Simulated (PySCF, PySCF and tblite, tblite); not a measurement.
# C6H12O2: conformers and averaged spectra, part 3 of 3

PySCF and tblite. Atoms count from 0.

### Step 14. Couplings, conformer 2: B3LYP/pcSseg-1+pcJ-1

Job settings and geometry (Å):

```
{"job": {"xc": "B3LYP", "basis": {"default": "pcSseg-1", "H": "pcJ-1"}, "nuclei": ["H", "F", "P", "Si", "B"], "kind": "j"}, "charge": 0, "multiplicity": 1}
C      2.289838     0.505167     0.878932
O      1.231088    -0.349506     0.583178
C      0.548355    -0.070862    -0.619612
C     -0.302811    -1.293519    -0.934888
C     -1.434684    -1.425405     0.073673
O     -2.225700    -0.264209     0.117991
C     -1.486366     0.868756     0.492998
C     -0.361208     1.153466    -0.490848
H      3.034220     0.536872     0.058289
H      2.785569     0.122195     1.782308
H      1.966114     1.544054     1.082272
H      1.289068     0.094277    -1.428931
H      0.331104    -2.193902    -0.921037
H     -0.724344    -1.186877    -1.947444
H     -1.008344    -1.638768     1.073996
H     -2.105145    -2.255765    -0.193364
H     -1.059308     0.730159     1.507007
H     -2.194032     1.710112     0.537936
H      0.209644     2.041601    -0.174653
H     -0.788204     1.382834    -1.480836
```

The program printed:

```text
coarse grid: 16128 points
cycle   1  E = -386.0538568562  dE =  9.817e-01  |g| = 8.253e-01  |ddm| = 3.398e+00
cycle   2  E = -385.8754081581  dE =  1.784e-01  |g| = 1.288e+00  |ddm| = 2.080e+00
cycle   3  E = -386.1800049006  dE = -3.046e-01  |g| = 1.174e-01  |ddm| = 1.467e+00
cycle   4  E = -386.1822030584  dE = -2.198e-03  |g| = 4.856e-02  |ddm| = 1.070e-01
cycle   5  E = -386.1827309573  dE = -5.279e-04  |g| = 1.004e-02  |ddm| = 4.274e-02
cycle   6  E = -386.1827500793  dE = -1.912e-05  |g| = 2.702e-03  |ddm| = 1.083e-02
cycle   7  E = -386.1827516273  dE = -1.548e-06  |g| = 5.141e-04  |ddm| = 2.643e-03
final grid: 154128 points
cycle   8  E = -386.2692626171  dE = -6.332e-05  |g| = 8.184e-03  |ddm| = 3.365e-02
cycle   9  E = -386.2692485924  dE =  1.402e-05  |g| = 1.191e-02  |ddm| = 1.332e-02
cycle  10  E = -386.2692764374  dE = -2.784e-05  |g| = 1.128e-03  |ddm| = 8.230e-03
cycle  11  E = -386.2692766773  dE = -2.399e-07  |g| = 2.977e-04  |ddm| = 1.311e-03
cycle  12  E = -386.2692766952  dE = -1.790e-08  |g| = 6.412e-05  |ddm| = 3.324e-04
cycle  13  E = -386.2692766959  dE = -7.212e-10  |g| = 2.252e-05  |ddm| = 7.476e-05
converged SCF energy = -386.2692766959

Indirect spin-spin couplings (Hz)
  i      j    bonds     total        FC       PSO       DSO        SD
  8 H    9 H    2    -12.941   -12.703     2.110    -2.348         -
  8 H   10 H    2     -8.934    -8.770     1.936    -2.100         -
  8 H   11 H    4      0.397     0.089    -1.701     2.010         -
  8 H   13 H    5     -0.305    -0.168     0.694    -0.830         -
  8 H   16 H    6     -0.156    -0.010     0.744    -0.890         -
  8 H   17 H    6     -0.180    -0.012     0.909    -1.077         -
  8 H   19 H    5     -0.191    -0.065     0.639    -0.764         -
  9 H   10 H    2    -12.618   -12.414     2.052    -2.256         -
  9 H   11 H    4     -0.708    -0.412     1.376    -1.671         -
  9 H   17 H    6     -0.187    -0.026     0.792    -0.952         -
  9 H   18 H    5     -0.306    -0.153     0.706    -0.859         -
  9 H   19 H    5     -0.261    -0.018     1.311    -1.554         -
 10 H   11 H    4      0.358     0.470     0.237    -0.349         -
 10 H   12 H    5     -0.204     0.018     1.138    -1.360         -
 10 H   13 H    5     -0.321    -0.126     1.031    -1.226         -
 10 H   15 H    6     -0.188     0.009     0.988    -1.185         -
 10 H   16 H    6      0.172     0.008    -1.077     1.240         -
 10 H   19 H    5     -0.261    -0.171     0.609    -0.698         -
 11 H   12 H    3      3.743     3.774     0.080    -0.111         -
 11 H   13 H    3      3.310     3.257    -0.294     0.347         -
 11 H   14 H    4     -0.908    -0.647     1.378    -1.639         -
 11 H   15 H    4      0.363     0.584     1.440    -1.661         -
 11 H   16 H    4     -0.905    -0.646     1.365    -1.623         -
 11 H   17 H    4      0.772     0.990     1.444    -1.662         -
 11 H   18 H    3      3.615     3.648     0.060    -0.093         -
 11 H   19 H    3      2.529     2.456    -0.291     0.364         -
 12 H   13 H    2    -14.406   -14.444     1.828    -1.790         -
 12 H   14 H    3      2.535     2.485    -0.153     0.203         -
 12 H   15 H    3      1.655     1.701     0.237    -0.283         -
 12 H   16 H    5     -0.257    -0.048     0.925    -1.134         -
 12 H   17 H    5      0.623     0.920     1.573    -1.870         -
 12 H   18 H    4      2.304     2.569     1.551    -1.817         -
 13 H   14 H    3     13.722    14.108     2.142    -2.528         -
 13 H   15 H    3      5.813     5.831    -0.006    -0.012         -
 13 H   16 H    5     -0.317    -0.030     1.328    -1.615         -
 13 H   19 H    4      0.741     0.529    -1.322     1.534         -
 14 H   15 H    2    -12.653   -12.580     1.633    -1.706         -
 14 H   16 H    4      0.530     0.235    -1.768     2.063         -
 14 H   17 H    4     -0.731    -0.439     1.388    -1.680         -
 14 H   18 H    5     -0.268    -0.049     0.927    -1.145         -
 14 H   19 H    5     -0.325    -0.036     1.328    -1.617         -
 15 H   16 H    4     -0.731    -0.439     1.388    -1.680         -
 15 H   18 H    5      0.650     0.947     1.551    -1.848         -
 16 H   17 H    2    -12.687   -12.618     1.596    -1.665         -
 16 H   18 H    3      2.399     2.359    -0.156     0.197         -
 16 H   19 H    3     13.856    14.241     2.124    -2.509         -
 17 H   18 H    3      1.789     1.822     0.140    -0.173         -
 17 H   19 H    3      5.522     5.546    -0.000    -0.024         -
 18 H   19 H    2    -15.381   -15.474     1.702    -1.608         -
```

Run time: 57 s. Hardware: 1 thread of Arm Neoverse V1, shared host; peak memory 1.1 GiB.

In short: HOMO -6.75 eV, LUMO 0.97 eV; dipole 2.08 D.

### Step 15. Couplings, conformer 3: B3LYP/pcSseg-1+pcJ-1

Job settings and geometry (Å):

```
{"job": {"xc": "B3LYP", "basis": {"default": "pcSseg-1", "H": "pcJ-1"}, "nuclei": ["H", "F", "P", "Si", "B"], "kind": "j"}, "charge": 0, "multiplicity": 1}
C      2.582508    -0.059056     0.297842
O      1.797684     0.008876    -0.854615
C      0.401345     0.023095    -0.689867
C     -0.169303    -1.237622    -0.046275
C     -1.687958    -1.137999     0.019268
O     -2.105368     0.008557     0.711209
C     -1.652103     1.190932     0.107765
C     -0.131074     1.248773     0.047741
H      3.631907    -0.053810    -0.028694
H      2.414071    -0.983356     0.881985
H      2.433783     0.803717     0.974285
H      0.017790     0.068167    -1.725398
H      0.215353    -1.349882     0.980593
H      0.136546    -2.128241    -0.618682
H     -2.118089    -2.002501     0.546135
H     -2.106192    -1.135601    -1.010368
H     -2.056012     2.025574     0.699465
H     -2.069202     1.279354    -0.918537
H      0.256341     1.271680     1.079619
H      0.202826     2.170023    -0.456508
```

The program printed:

```text
coarse grid: 16128 points
cycle   1  E = -386.0532572353  dE =  9.825e-01  |g| = 8.191e-01  |ddm| = 3.404e+00
cycle   2  E = -385.8928852024  dE =  1.604e-01  |g| = 1.253e+00  |ddm| = 2.038e+00
cycle   3  E = -386.1763294399  dE = -2.834e-01  |g| = 1.254e-01  |ddm| = 1.413e+00
cycle   4  E = -386.1789126925  dE = -2.583e-03  |g| = 5.052e-02  |ddm| = 1.137e-01
cycle   5  E = -386.1794914343  dE = -5.787e-04  |g| = 9.957e-03  |ddm| = 4.583e-02
cycle   6  E = -386.1795101741  dE = -1.874e-05  |g| = 2.502e-03  |ddm| = 1.049e-02
cycle   7  E = -386.1795113638  dE = -1.190e-06  |g| = 6.720e-04  |ddm| = 2.126e-03
final grid: 154128 points
cycle   8  E = -386.2656608703  dE = -6.041e-05  |g| = 8.970e-03  |ddm| = 2.873e-02
cycle   9  E = -386.2656409239  dE =  1.995e-05  |g| = 1.366e-02  |ddm| = 1.489e-02
cycle  10  E = -386.2656771706  dE = -3.625e-05  |g| = 1.190e-03  |ddm| = 9.623e-03
cycle  11  E = -386.2656774527  dE = -2.821e-07  |g| = 2.417e-04  |ddm| = 1.349e-03
cycle  12  E = -386.2656774645  dE = -1.178e-08  |g| = 4.987e-05  |ddm| = 2.518e-04
cycle  13  E = -386.2656774649  dE = -4.495e-10  |g| = 1.892e-05  |ddm| = 6.046e-05
converged SCF energy = -386.2656774649

Indirect spin-spin couplings (Hz)
  i      j    bonds     total        FC       PSO       DSO        SD
  8 H    9 H    2    -13.284   -13.078     2.048    -2.254         -
  8 H   10 H    2    -13.309   -13.103     2.047    -2.252         -
  8 H   11 H    4     -0.948    -0.680     1.565    -1.832         -
  8 H   12 H    5     -0.242    -0.092     0.748    -0.898         -
  8 H   18 H    5     -0.248    -0.100     0.733    -0.881         -
  9 H   10 H    2     -8.498    -8.347     1.883    -2.034         -
  9 H   11 H    4     -0.915    -0.599     1.477    -1.794         -
  9 H   14 H    6      0.161     0.190     0.234    -0.263         -
  9 H   17 H    6     -0.179    -0.013     0.865    -1.031         -
  9 H   19 H    5     -0.183     0.028     1.021    -1.231         -
 10 H   11 H    4     -0.920    -0.602     1.492    -1.810         -
 10 H   13 H    5     -0.170     0.039     1.004    -1.212         -
 10 H   15 H    6     -0.181    -0.015     0.865    -1.030         -
 10 H   16 H    6      0.162     0.191     0.235    -0.264         -
 11 H   12 H    3     12.679    13.054     2.087    -2.461         -
 11 H   13 H    3      4.493     4.456    -0.185     0.223         -
 11 H   14 H    4     -0.611    -0.391     1.183    -1.403         -
 11 H   16 H    4     -0.616    -0.396     1.183    -1.403         -
 11 H   18 H    3     12.680    13.054     2.087    -2.461         -
 11 H   19 H    3      4.499     4.461    -0.185     0.223         -
 12 H   13 H    2    -13.346   -13.437     1.670    -1.579         -
 12 H   14 H    3      5.419     5.419    -0.109     0.109         -
 12 H   15 H    3     12.794    13.173     2.112    -2.492         -
 12 H   17 H    5     -0.323    -0.053     1.306    -1.576         -
 12 H   19 H    4     -0.592    -0.372     1.274    -1.494         -
 13 H   14 H    3      2.049     2.106     0.220    -0.278         -
 13 H   15 H    3      2.300     2.275    -0.040     0.064         -
 13 H   16 H    5      0.240     0.533     1.543    -1.836         -
 13 H   17 H    5     -0.232    -0.045     0.865    -1.051         -
 13 H   18 H    4     -0.595    -0.375     1.274    -1.494         -
 13 H   19 H    4      2.118     2.371     1.530    -1.784         -
 14 H   15 H    2    -13.031   -12.936     1.652    -1.747         -
 14 H   16 H    4      0.719     1.012     1.730    -2.023         -
 14 H   17 H    4     -0.711    -0.402     1.428    -1.738         -
 14 H   19 H    5      0.237     0.530     1.543    -1.836         -
 15 H   16 H    4     -0.711    -0.401     1.429    -1.738         -
 15 H   17 H    4      0.265     0.013    -1.573     1.826         -
 15 H   18 H    5     -0.323    -0.053     1.307    -1.576         -
 15 H   19 H    5     -0.232    -0.045     0.864    -1.051         -
 16 H   17 H    2    -13.020   -12.925     1.654    -1.749         -
 16 H   18 H    3      5.424     5.424    -0.109     0.108         -
 16 H   19 H    3      2.037     2.095     0.223    -0.281         -
 17 H   18 H    3     12.804    13.183     2.113    -2.492         -
 17 H   19 H    3      2.308     2.283    -0.039     0.064         -
 18 H   19 H    2    -13.373   -13.465     1.670    -1.579         -
```

Run time: 57 s. Hardware: 1 thread of Arm Neoverse V1, shared host; peak memory 1.1 GiB.

This run: HOMO -7.01 eV, LUMO 1.18 eV; dipole 0.41 D.

### Step 16. Boltzmann average: properties at PBE0/pcSseg-1

Job settings and geometry (Å):

```
{"job": {"study": "conf", "smiles": "COC1CCOCC1", "search": {"seed": 3315, "n_embed": 90, "ff_keep": 18, "window": 4.0, "nmax": 5, "temps": [200, 250, 298.15, 350, 400], "t_ref": 298.15, "order": 0.001, "geom": true}, "level": {"nmr": {"xc": "PBE0", "basis": "pcSseg-1"}, "sp": {"xc": "PBE0", "basis": "def2-TZVP"}, "j": {"xc": "B3LYP", "basis": {"default": "pcSseg-1", "H": "pcJ-1"}, "nuclei": ["H", "F", "P", "Si", "B"], "top": 4}}, "kind": "conf"}, "charge": 0, "multiplicity": 1}
C      2.726703    -0.285338    -0.262275
O      1.642203     0.563804    -0.472300
C      0.482718     0.239335     0.246752
C     -0.459283     1.428250     0.174388
C     -1.785189     1.103496     0.844046
O     -2.382230    -0.039698     0.292067
C     -1.572920    -1.176590     0.420824
C     -0.231647    -1.003936    -0.278652
H      2.560021    -1.306111    -0.656016
H      2.979346    -0.373372     0.813466
H      3.591955     0.143416    -0.787074
H      0.749178     0.062649     1.313756
H     -0.629287     1.668923    -0.887752
H      0.009930     2.308367     0.641636
H     -2.501191     1.929061     0.719302
H     -1.630579     0.962130     1.935580
H     -2.134285    -2.018897    -0.009714
H     -1.406061    -1.406645     1.495618
H     -0.392379    -0.877427    -1.362189
H      0.377850    -1.910739    -0.134441
```

The program printed:

```text
conformer  sym    E(xTB)   E(DFT)   G(298.15 K)  weight  dipole/D
    1     C1      0.000    0.000    0.000   0.7506    1.699
    2     C1      0.481    0.548    0.674   0.2406    1.920
    3     Cs      0.611    2.042    2.630   0.0089    0.325

mean shielding (ppm) by class
class atoms           200 K      250 K   298.15 K      350 K      400 K
  0 C  0            129.097    129.093    129.106    129.132    129.165
  1 O  1            293.727    294.437    294.966     295.41     295.75
  2 C  2            107.477    107.666    107.808    107.929    108.022
  3 C  3,7          150.913    151.038    151.135    151.221    151.289
  4 C  4,6          117.558    117.739    117.868    117.968    118.038
  5 O  5            287.341    287.495    287.602    287.684     287.74
  6 H  8,9,10        27.987     27.988      27.99     27.991     27.992
  7 H  11            28.488     28.465     28.447     28.431     28.418
  8 H  12,18         29.984     29.972     29.963     29.954     29.946
  9 H  13,19         29.716     29.724     29.731     29.738     29.744
 10 H  14,16         27.412     27.423      27.43     27.436      27.44
 11 H  15,17         28.103     28.085     28.072     28.062     28.055
```

The search (ETKDG and KDG, MMFF94s, GFN2-xTB) embedded 90 structures, kept 7 distinct ones after the force field and 7 after xTB; 3 were carried on (window 4.0 kcal/mol at the search's own energies). Energies: PBE0/def2-TZVP with D3(BJ).

Conformer by conformer (298 K):

| no. | group | mirror pair | ΔE xTB | ΔE DFT | ΔG | weight (%) | μ (D) | C0–O1–C2–C3 (°) | A, B, C (GHz) |
| --- | --- | --- | --- | --- | --- | --- | --- | --- | --- |
| 1 | C1 | yes | 0.00 | 0.00 | 0.00 | 75.1 | 1.70 | 166 | 4.33, 1.37, 1.12 |
| 2 | C1 | yes | 0.48 | 0.55 | 0.67 | 24.1 | 1.92 | 166 | 3.51, 1.63, 1.39 |
| 3 | Cs | no | 0.61 | 2.04 | 2.63 | 0.9 | 0.33 | -63 | 4.00, 1.44, 1.22 |

Energies in kcal/mol. ΔG holds xTB vibrations and rotation, symmetry numbers and mirror pairs.

Weights (%) by temperature:

| no. | 200 K | 250 K | 298 K | 350 K | 400 K |
| --- | --- | --- | --- | --- | --- |
| 1 | 83.5 | 78.7 | 75.1 | 71.9 | 69.5 |
| 2 | 16.4 | 20.9 | 24.1 | 26.6 | 28.4 |
| 3 | 0.2 | 0.5 | 0.9 | 1.5 | 2.1 |

Other ways of weighting, at the same temperature:

```csv
scheme,1,2,3,mean μ (D)
DFT free energy,75,24,1,1.74
"DFT energy, symmetry counted",71,28,1,1.75
DFT energy alone,70,28,2,1.73
"xTB energy, symmetry counted",62,27,11,1.61
xTB free energy,67,24,9,1.63
lowest conformer only,100,0,0,1.70
equal weights,33,33,33,1.31
conformers found from three starts alone,0,100,0,1.92
```

Shifts against references run at the same level ($^{13}$C TMS 184.4, $^{1}$H TMS 31.27, $^{17}$O H2O 334.6 ppm of shielding), by class of atoms, at 298 K:

```csv
atoms,environment,no. 1,no. 2,no. 3,average
C2,sp3 CH bonded to O,77.6,73.6,74.2,76.6
"C4, C6",sp3 CH2 bonded to O,67.5,63.4,68.3,66.5
C0,methyl carbon bonded to O,55.2,55.8,48.3,55.3
"C3, C7",sp3 CH2 in a ring,33.9,31.4,30.4,33.3
"H14, H16",hydrogen on an sp3 CH2 bonded to O,3.89,3.66,3.92,3.84
"H8, H9, H10",hydrogen on a methyl carbon bonded to O,3.28,3.26,3.16,3.28
"H15, H17",hydrogen on an sp3 CH2 bonded to O,3.10,3.49,3.16,3.20
H11,hydrogen on an sp3 CH bonded to O,2.70,3.18,3.35,2.82
"H13, H19",hydrogen on an sp3 CH2 in a ring,1.58,1.42,1.13,1.54
"H12, H18",hydrogen on an sp3 CH2 in a ring,1.25,1.46,1.84,1.30
O5,ether oxygen,47.8,44.3,49.1,47.0
O1,ether oxygen,43.3,28.2,33.1,39.6
```

Couplings (Hz, B3LYP/pcSseg-1+pcJ-1; one pair named for each class), from conformers that hold 100 % of the weight:

| pair | bonds | no. 1 | no. 2 | no. 3 | average |
| --- | --- | --- | --- | --- | --- |
| H12–H13 | 2 | -13.9 | -14.9 | -13.4 | -14.2 |
| H14–H15 | 2 | -13.3 | -12.7 | -13.0 | -13.1 |
| H8–H9 | 2 | -11.5 | -11.5 | -11.7 | -11.5 |
| H12–H15 | 3 | 13.6 | 1.7 | 12.8 | 10.7 |
| H11–H12 | 3 | 11.4 | 3.7 | 12.7 | 9.6 |
| H13–H14 | 3 | 2.1 | 13.8 | 2.0 | 4.9 |
| H12–H14 | 3 | 5.5 | 2.5 | 5.4 | 4.8 |
| H11–H13 | 3 | 5.0 | 2.9 | 4.5 | 4.5 |
| H13–H15 | 3 | 2.4 | 5.7 | 2.3 | 3.2 |
| H13–H19 | 4 | 2.0 | 0.7 | 2.1 | 1.7 |
| H11–H14 | 4 | -0.7 | -0.9 | -0.6 | -0.8 |
| H14–H17 | 4 | -0.7 | -0.7 | -0.7 | -0.7 |
| H14–H16 | 4 | 0.6 | 0.5 | 0.7 | 0.6 |
| H12–H18 | 4 | 0.0 | 2.3 | 0.0 | 0.6 |

Effective distances for nuclear Overhauser effects, ⟨r⁻⁶⟩^(−1/6) over all pairs of two classes (Å): H12···H13 1.99; H14···H15 2.00; H11···H13 2.46; H8···H11 2.68; H11···H15 2.73; H12···H14 2.76; H13···H15 2.76; H11···H12 2.86.

### Step 17. Results

What follows sums up all 3 parts.

| quantity | value |
| --- | --- |
| conformers | 3; the first in weight is no. 1 (C1), 75 % at 298 K |
| root-mean-square dipole | 1.75 D |
| averaged $^{13}$C shifts (PBE0/pcSseg-1) | 76.6, 66.5, 55.3, 33.3 ppm |
| averaged $^{1}$H shifts (PBE0/pcSseg-1) | 3.84, 3.28, 3.20, 2.82, 1.54, 1.30 ppm |

In words: Conformer 1 leads with 75 % at 298 K, and its share goes from 83 % at 200 K to 69 % at 400 K. Among conformers over 5 %, H11 differs by 0.48 ppm, while the average moves by 0.07 ppm from 200 to 400 K. Among vicinal couplings, H12–H15 differs most between the conformers listed (13.6 for no. 1, 1.7 for no. 2, 12.8 for no. 3; average 10.7 Hz).
